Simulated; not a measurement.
# C: what a guessed cell relaxes into, part 3 of 3

Where does this trial cell of C go when cell and atoms are let free?

DFT PBE, scalar-relativistic, plane waves, PAW. The steps go on from the part before.

## 6. Final relaxation

The end of the coarse run is made exact in the group found at a tolerance of 0.06 Å and reduced to its primitive cell.

File input.yaml:

```yaml
crystal:
  lattice:
    - [0.0, 2.1661266749, 2.1661266749]
    - [2.1661266749, 0.0, 2.1661266749]
    - [2.1661266749, 2.1661266749, 0.0]
  atoms:
    - { symbol: C, position: [0.0, 0.0, 0.0] }
    - { symbol: C, position: [0.75, 0.75, 0.75] }
    - { symbol: C, position: [0.25, 0.25, 0.25] }
basis:
  ecutwfc: 420
kpoints:
  mp_grid: { grid: [18, 18, 18] }
hamiltonian:
  xc: pbe
scf:
  occupations: { method: gaussian, width: 0.1 }
output:
  forces: true
  stress: true
  eigenvalues: true
relax:
  adjacent_minimum: "off"
  f_tol: 0.01
  max_steps: 80
  cell: { stress_tol: 0.05 }
```

Started as:

```bash
dft run input.yaml --threads 1 --pin off --max-ram 2560MiB --backend cpu --events-out ev --progress --plain --runs-dir out
```

What it wrote:

```text
Warning: RAYON_NUM_THREADS=1 ignored (pool sized by the plan → 1); use --threads N
Engine: dft, aarch64-unknown-linux-gnu
Pseudopotentials: kind: paw
Pseudopotential: C, paw, valence charge 4, recommended cutoff 420 eV (normal), C.paw
Functional definition: PBE
  parameter kappa = 0.804
  parameter beta = 0.06672455060314922
  exchange = pbe_x(kappa = kappa, mu = beta*pi^2/3)
  correlation = pbe_c(beta = beta)
Crystal: 3 atoms, lattice volume = 20.327 Å³
Basis set: ecut = 420 eV, 411 PW (Γ), exchange–correlation on 48×48×48 points (8 copies of the dense FFT grid, shifted against one another)
Bands: 10, of which v1, the nominal top of the filled ones, is band 6 counted from 1 (5 counted from 0)
Symmetry: 48 space group operations
Space group: Fm-3m (ITA 225), of the structure as read, at distance tolerance 2.7e-5 Å
k-points: 195 of 5832
Non-local potential: C, projectors of the file, l = 0: 2, l = 1: 2, l = 2: 1
PAW form: soft (Blöchl's): semilocal exchange-correlation on the pseudo side does not see the compensation charge
PAW one-centre angular grid: C, 110 points (default); XC on 64 Gauss nodes
Initial density: superposition of atomic densities (neutral atoms: chi_scale 0, normalization atom), corrected by the library's trained network
Initial wavefunctions: pseudopotential atomic-orbital guess
Functional: x = pbe(κ = 0.804, μ = 0.2195149727645171), c = pbe(β = 0.06672455060314922)
SCF iter   1: F=—  HF=-741.162639 eV  |F-HF|=—  |Δ(HF+E_count)|=         —  Δρ=4.89e-3  dr2=2.86e-3  ethr=1.77e-3  ⟨swp⟩=5.0  Hψ=11295  notcnv=0
preconditioner: auto → none  [metal: Δε(μ)=0.032 eV  Ē_g=11.996 eV  σ=0.100 eV  W_gap=0.18  n_scr=0 (ndim 8)  ℏωp=28.5 eV  f_vac=0.000  D(μ)=1.02/eV (n_scr^D=14)]
SCF iter   2: F=—  HF=-741.162685 eV  |F-HF|=—  |Δ(HF+E_count)|=   4.56e-5  Δρ=2.11e-3  dr2=3.64e-4  ethr=2.38e-5  ⟨swp⟩=1.4  Hψ=3743  notcnv=0
SCF iter   3: F=—  HF=-741.163023 eV  |F-HF|=—  |Δ(HF+E_count)|=   3.39e-4  Δρ=4.93e-4  dr2=1.95e-5  ethr=3.03e-6  ⟨swp⟩=2.1  Hψ=3107  notcnv=0
SCF iter   4: F=—  HF=-741.163043 eV  |F-HF|=—  |Δ(HF+E_count)|=   2.01e-5  Δρ=2.19e-5  dr2=4.15e-8  ethr=1.62e-7  ⟨swp⟩=2.5  Hψ=3134  notcnv=0
iter 5 did not close the SCF: its close was put off for the readings that it lacked (scf_convergence_deferred on its scf_iter line)
SCF iter   5: F=-741.163044 eV  HF=-741.163044 eV  |F-HF|=1.97e-9  |Δ(HF+E_count)|=   9.97e-8  Δρ=3.10e-6  dr2=5.96e-10  ethr=3.46e-10  ⟨swp⟩=2.1  Hψ=3045  notcnv=0
SCF iter   6: F=-741.163044 eV  HF=-741.163044 eV  |F-HF|=5.00e-12  |Δ(HF+E_count)|=   2.24e-9  Δρ=1.42e-7  dr2=2.23e-12  ethr=4.97e-12  ⟨swp⟩=1.4  Hψ=6177  notcnv=0
SCF 1 converged in 6 iterations: F = -741.163044 eV  dr2 = 2.23e-12
relax step   1: F+E_penalty+E_count = -741.16304360 eV  Δ(F+E_penalty+E_count) = +0.000e0 eV  max|allowed force component| = 1.323e-17 eV/Å  Δτ_max = 0.0000 Å  P = +1.165 GPa  Ω = 20.327 Å³  (6 SCF iters, dr2 threshold 1.00e-7 eV, accepted)
Crystal: 3 atoms, lattice volume = 20.381 Å³
Initial density: handed on by an earlier stage of this run
Initial wavefunctions: those handed on with the density
iter 1 solved again at ethr=9.94e-8 eV; its pass at ethr=3.10e-3 eV (dr2=1.19e-5 eV) is discarded
SCF iter   1: F=—  HF=-741.163139 eV  |F-HF|=—  |Δ(HF+E_count)|=         —  Δρ=2.44e-4  dr2=1.11e-5  ethr=9.94e-8  ⟨swp⟩=1.3  Hψ=13219  notcnv=0
preconditioner: auto → none  [metal: Δε(μ)=0.025 eV  Ē_g=11.977 eV  σ=0.100 eV  W_gap=0.14  n_scr=0 (ndim 8)  ℏωp=28.5 eV  f_vac=0.000  D(μ)=1.03/eV (n_scr^D=14)]
SCF iter   2: F=—  HF=-741.163136 eV  |F-HF|=—  |Δ(HF+E_count)|=   2.39e-6  Δρ=1.06e-4  dr2=2.18e-6  ethr=9.21e-8  ⟨swp⟩=1.0  Hψ=1950  notcnv=0
iter 3 did not close the SCF: its close was put off for the readings that it lacked (scf_convergence_deferred on its scf_iter line)
SCF iter   3: F=-741.163136 eV  HF=-741.163136 eV  |F-HF|=1.31e-9  |Δ(HF+E_count)|=   1.30e-7  Δρ=9.02e-6  dr2=1.34e-8  ethr=1.82e-8  ⟨swp⟩=2.0  Hψ=3146  notcnv=0
iter 4 did not close the SCF: its close was put off for the readings that it lacked (scf_convergence_deferred on its scf_iter line)
SCF iter   4: F=-741.163136 eV  HF=-741.163136 eV  |F-HF|=2.42e-10  |Δ(HF+E_count)|=   4.70e-9  Δρ=1.87e-6  dr2=4.50e-10  ethr=1.11e-10  ⟨swp⟩=2.4  Hψ=2987  notcnv=0
iter 5 did not close the SCF: its close was put off for the readings that it lacked (scf_convergence_deferred on its scf_iter line)
SCF iter   5: F=-741.163136 eV  HF=-741.163136 eV  |F-HF|=1.36e-12  |Δ(HF+E_count)|=  3.86e-10  Δρ=2.90e-7  dr2=9.36e-12  ethr=3.75e-12  ⟨swp⟩=2.3  Hψ=3048  notcnv=0
SCF iter   6: F=-741.163136 eV  HF=-741.163136 eV  |F-HF|=0.00e0  |Δ(HF+E_count)|=  5.46e-12  Δρ=2.81e-8  dr2=1.51e-13  ethr=1.00e-12  ⟨swp⟩=1.0  Hψ=4686  notcnv=0
SCF 2 converged in 6 iterations: F = -741.163136 eV  dr2 = 1.51e-13
relax step   2: F+E_penalty+E_count = -741.16313635 eV  Δ(F+E_penalty+E_count) = -9.276e-5 eV  max|allowed force component| = 8.943e-17 eV/Å  Δτ_max = 0.0000 Å  P = +0.680 GPa  Ω = 20.381 Å³  energy of the carried Pulay correction = -2.152e-4 eV  (6 SCF iters, dr2 threshold 3.00e-7 eV, accepted)
Crystal: 3 atoms, lattice volume = 20.456 Å³
iter 1 solved again at ethr=1.97e-7 eV; its pass at ethr=3.10e-3 eV (dr2=2.36e-5 eV) is discarded
SCF iter   1: F=—  HF=-741.162999 eV  |F-HF|=—  |Δ(HF+E_count)|=         —  Δρ=3.43e-4  dr2=2.19e-5  ethr=1.97e-7  ⟨swp⟩=1.3  Hψ=13202  notcnv=0
preconditioner: auto → none  [metal: Δε(μ)=0.020 eV  Ē_g=11.942 eV  σ=0.100 eV  W_gap=0.11  n_scr=0 (ndim 8)  ℏωp=28.4 eV  f_vac=0.000  D(μ)=1.03/eV (n_scr^D=14)]
SCF iter   2: F=—  HF=-741.162995 eV  |F-HF|=—  |Δ(HF+E_count)|=   3.99e-6  Δρ=1.49e-4  dr2=4.32e-6  ethr=1.82e-7  ⟨swp⟩=1.0  Hψ=1950  notcnv=0
iter 3 did not close the SCF: its close was put off for the readings that it lacked (scf_convergence_deferred on its scf_iter line)
SCF iter   3: F=-741.162995 eV  HF=-741.162995 eV  |F-HF|=1.56e-9  |Δ(HF+E_count)|=   2.51e-7  Δρ=1.30e-5  dr2=2.81e-8  ethr=3.60e-8  ⟨swp⟩=2.0  Hψ=3147  notcnv=0
iter 4 did not close the SCF: its close was put off for the readings that it lacked (scf_convergence_deferred on its scf_iter line)
SCF iter   4: F=-741.162995 eV  HF=-741.162995 eV  |F-HF|=6.68e-10  |Δ(HF+E_count)|=   8.91e-9  Δρ=2.68e-6  dr2=8.81e-10  ethr=2.34e-10  ⟨swp⟩=2.4  Hψ=2974  notcnv=0
iter 5 did not close the SCF: its close was put off for the readings that it lacked (scf_convergence_deferred on its scf_iter line)
SCF iter   5: F=-741.162995 eV  HF=-741.162995 eV  |F-HF|=1.25e-12  |Δ(HF+E_count)|=  9.09e-10  Δρ=4.11e-7  dr2=1.97e-11  ethr=7.34e-12  ⟨swp⟩=2.3  Hψ=3054  notcnv=0
SCF iter   6: F=-741.162995 eV  HF=-741.162995 eV  |F-HF|=0.00e0  |Δ(HF+E_count)|=  1.05e-11  Δρ=4.18e-8  dr2=3.39e-13  ethr=1.00e-12  ⟨swp⟩=1.0  Hψ=4951  notcnv=0
SCF 3 converged in 6 iterations: F = -741.162995 eV  dr2 = 3.39e-13
relax step   3: F+E_penalty+E_count = -741.16299476 eV  Δ(F+E_penalty+E_count) = +1.416e-4 eV  max|allowed force component| = 2.082e-17 eV/Å  Δτ_max = 0.0000 Å  P = +0.006 GPa  Ω = 20.456 Å³  energy of the carried Pulay correction = -5.181e-4 eV  (6 SCF iters, dr2 threshold 3.00e-7 eV, accepted)
Initial wavefunctions: pseudopotential atomic-orbital guess (no wavefunctions were taken with the density)
iter 1 solved again at ethr=4.80e-8 eV; its pass at ethr=3.10e-3 eV (dr2=5.76e-6 eV) is discarded
SCF iter   1: F=—  HF=-741.163528 eV  |F-HF|=—  |Δ(HF+E_count)|=         —  Δρ=3.53e-5  dr2=3.73e-8  ethr=4.80e-8  ⟨swp⟩=3.0  Hψ=16846  notcnv=0
preconditioner: auto → none  [metal: Δε(μ)=0.020 eV  Ē_g=11.941 eV  σ=0.100 eV  W_gap=0.11  n_scr=0 (ndim 8)  ℏωp=28.4 eV  f_vac=0.000  D(μ)=1.03/eV (n_scr^D=14)]
SCF iter   2: F=—  HF=-741.163527 eV  |F-HF|=—  |Δ(HF+E_count)|=   6.29e-7  Δρ=1.76e-5  dr2=8.18e-9  ethr=3.11e-10  ⟨swp⟩=2.6  Hψ=3156  notcnv=0
SCF iter   3: F=—  HF=-741.163527 eV  |F-HF|=—  |Δ(HF+E_count)|=   2.30e-8  Δρ=1.20e-6  dr2=5.73e-11  ethr=6.82e-11  ⟨swp⟩=2.0  Hψ=3143  notcnv=0
iter 4 did not close the SCF: its close was put off for the readings that it lacked (scf_convergence_deferred on its scf_iter line)
SCF iter   4: F=-741.163527 eV  HF=-741.163527 eV  |F-HF|=2.05e-12  |Δ(HF+E_count)|=  1.10e-10  Δρ=1.09e-7  dr2=2.38e-12  ethr=1.00e-12  ⟨swp⟩=2.0  Hψ=3139  notcnv=0
iter 5 did not close the SCF: its close was put off for the readings that it lacked (scf_convergence_deferred on its scf_iter line)
SCF iter   5: F=-741.163527 eV  HF=-741.163527 eV  |F-HF|=3.41e-13  |Δ(HF+E_count)|=  5.68e-13  Δρ=1.65e-8  dr2=1.56e-14  ethr=1.00e-12  ⟨swp⟩=1.0  Hψ=1950  notcnv=0
iter 6 did not close the SCF: its close was put off for the readings that it lacked (scf_convergence_deferred on its scf_iter line)
SCF iter   6: F=-741.163527 eV  HF=-741.163527 eV  |F-HF|=0.00e0  |Δ(HF+E_count)|=  1.14e-13  Δρ=4.77e-9  dr2=4.81e-15  ethr=1.00e-12  ⟨swp⟩=1.0  Hψ=1950  notcnv=0
iter 7 did not close the SCF: its close was put off for the readings that it lacked (scf_convergence_deferred on its scf_iter line)
SCF iter   7: F=-741.163527 eV  HF=-741.163527 eV  |F-HF|=1.14e-13  |Δ(HF+E_count)|=  2.27e-13  Δρ=2.00e-9  dr2=8.81e-16  ethr=1.00e-12  ⟨swp⟩=1.0  Hψ=1950  notcnv=0
SCF iter   8: F=-741.163527 eV  HF=-741.163527 eV  |F-HF|=1.14e-13  |Δ(HF+E_count)|=    0.00e0  Δρ=6.36e-11  dr2=3.15e-19  ethr=1.00e-12  ⟨swp⟩=2.0  Hψ=5264  notcnv=0
SCF 4 converged in 8 iterations: F = -741.163527 eV  dr2 = 3.15e-19
relax step   4: F+E_penalty+E_count = -741.16352743 eV  Δ(F+E_penalty+E_count) = -5.327e-4 eV  max|allowed force component| = 2.159e-17 eV/Å  Δτ_max = 0.0000 Å  P = +0.041 GPa  Ω = 20.456 Å³  stress off target by 4.06e-2 GPa  SCF on the basis re-selected at this cell (its energy is not comparable with the rows above)  (8 SCF iters)
basis re-selected at this cell: Δ(F+E_penalty+E_count) = -5.327e-4 eV, ΔP = +0.035 GPa vs the last step (what re-selecting the basis moved, of the pressure what is left beyond the Pulay correction that the steps carried, after the strain that the cell walked since its last selection, with what the two solves' SCF thresholds leave and, on support functions, any second-order correction that the steps lacked; it is no measure of the basis error at this ecutwfc). This SCF's stress stands 4.06e-2 GPa from its target on what of the cell is left free (relax.cell.stress_tol is 5.00e-2 GPa) and its largest allowed force component is 2.16e-17 eV/Å (relax.f_tol is 1.00e-2 eV/Å): within both
SCF converged after 8 iterations
Free energy (F): -741.163527 eV
Harris-Foulkes:  -741.163527 eV  (|F-HF|=1.14e-13)
Internal energy: -741.158374 eV  (E = F + TS)
E sigma→0 (E₀):  -741.160951 eV
Entropy (-TS):   -0.005154 eV (-1.718 meV/atom)
Fermi energy:    11.943426 eV
--- Per-component energies (eV) ---
  E_band       = 42.283004
  E_kinetic    = 246.547099
  E_local      = -159.238106  (includes V_loc(G=0)·N_el)
  E_nonlocal   = 83.175812
  E_hartree    = 30.144516
  E_xc         = -140.777571
  E_vxc        = -174.318497  (∫ρ·V_xc dr)
  E_paw        = -293.090835  (= ΣΔE_a)
  E_vpaw       = -14.172348  (= ΣTr[D̂ρ^β])
  E_aug_tail   = 0.000011  (compensation charges beyond the density's cutoff)
  E_ewald      = -507.919300
  E_smearing   = -0.005154  (= −TS)
  E_closure    = 0.000000  (closes the sum)
  Σ components = -741.163527   (vs F -741.163527, Δ=0.00e0)
--- Forces (eV/Å), atoms counted from 1 ---
  atom   1  C     -0.00000000     0.00000000     0.00000000
  atom   2  C     -0.00000000    -0.00000000     0.00000000
  atom   3  C      0.00000000     0.00000000     0.00000000
  max |Σ_I F_I| component: 1.85e-17 eV/Å
--- Stress (GPa, compression-positive) ---
        0.040556       0.000000      -0.000000
       -0.000000       0.040556       0.000000
       -0.000000       0.000000       0.040556
  P = ⅓ Tr σ = 0.0406 GPa (0.406 kbar)
--- Band table (eV; the first three rows and the last of 195) ---
  k-point 0: bands = ["-8.7308", "8.7447", "8.7447", "8.7447", "8.9549", "8.9549", "8.9549", "9.1455", "12.7784", "17.0299"]
  k-point 1: bands = ["-8.6717", "7.3715", "8.3083", "8.3083", "9.0022", "9.3960", "9.3960", "10.2242", "13.0282", "16.9848"]
  k-point 2: bands = ["-8.4947", "5.8026", "7.8184", "7.8184", "8.8542", "9.8836", "9.8836", "11.2044", "13.7289", "16.8967"]
  k-point 194: bands = ["-2.1648", "-1.4148", "-0.7280", "1.9601", "9.6928", "11.4065", "13.9748", "16.1084", "17.1138", "17.5847"]
--- Relaxed structure (3 steps of the walk, 3 accepted, 1 SCFs on fresh bases) ---
  F+E_penalty+E_count = -741.16352743 eV   max|allowed force component| = 2.159e-17 eV/Å   (the final SCF, on the basis selected at the relaxed cell)
  cell:  # Å, volume = 20.4564 Å³
    - [-4.057189981193114e-33, 2.17069974868585, 2.17069974868585]
    - [2.17069974868585, -3.8215290246716928e-34, 2.17069974868585]
    - [2.17069974868585, 2.17069974868585, -1.1910432126893441e-33]
  atoms:
    - { symbol: C, position: [6.652906529491325e-35, 5.279104485118406e-35, 1.305883741055606e-34] }
    - { symbol: C, position: [0.7499999999999999, 0.7499999999999999, 0.7499999999999999] }
    - { symbol: C, position: [0.24999999999999997, 0.24999999999999997, 0.24999999999999997] }
```

Wall time 9.8 s (1 thread of Arm Neoverse V2, shared host); peak memory 0.32 GiB.

Step by step:

```
step  E - E(step 1) (eV/cell)  largest force component (eV/Å)  pressure (GPa)  volume (Å³)
   1                   0.0000                          0.0000            1.17        20.33
   2                  -0.0001                          0.0000            0.68        20.38
   3                   0.0000                          0.0000            0.01        20.46
   4                  -0.0005                          0.0000            0.04        20.46
```

Step 1 is the start. Step 4 repeats the geometry before it on a plane-wave basis chosen anew for that cell, so its energy need not be comparable with the rows above.

Lengths and angles in the start's conventional setting:

|  | before | after | change |
| --- | --- | --- | --- |
| a (Å) | 4.332 | 4.341 | +0.2 % |
| b (Å) | 4.332 | 4.341 | +0.2 % |
| c (Å) | 4.332 | 4.341 | +0.2 % |
| volume (Å³/atom) | 6.78 | 6.82 | +0.6 % |
| shortest distance (Å) | 1.876 | 1.880 | +0.2 % |
| space group (0.01 Å) | Fm-3m | Fm-3m | same |

Forces and stress were held to the start's 48 operations: a distortion of lower symmetry was not tested.

## 7. Outcome

What follows sums up all 3 parts. Changes of volume or cell count from the first structure of part 1.

```
                              quantity                                                                      value
symmetry at the end (tolerance 0.05 Å)                                                space group Fm-3m (No. 225)
                     conventional cell  a = 4.341 Å, b = 4.341 Å, c = 4.341 Å, α = 90.00°, β = 90.00°, γ = 90.00°
                                volume                                                               6.82 Å³/atom
        energy over the standard state                                                              +3.89 eV/atom
                       gap on the mesh                                                               none (metal)
```

**Reading.** The space group Fm-3m (No. 225) is kept, and the volume per atom grows by 15.6 % from the first guess. It lies above the element's standard state, so it is metastable at best. No finished test with a distortion of lower symmetry is shown, so the end may be a saddle point. Other magnetic orders were not searched.
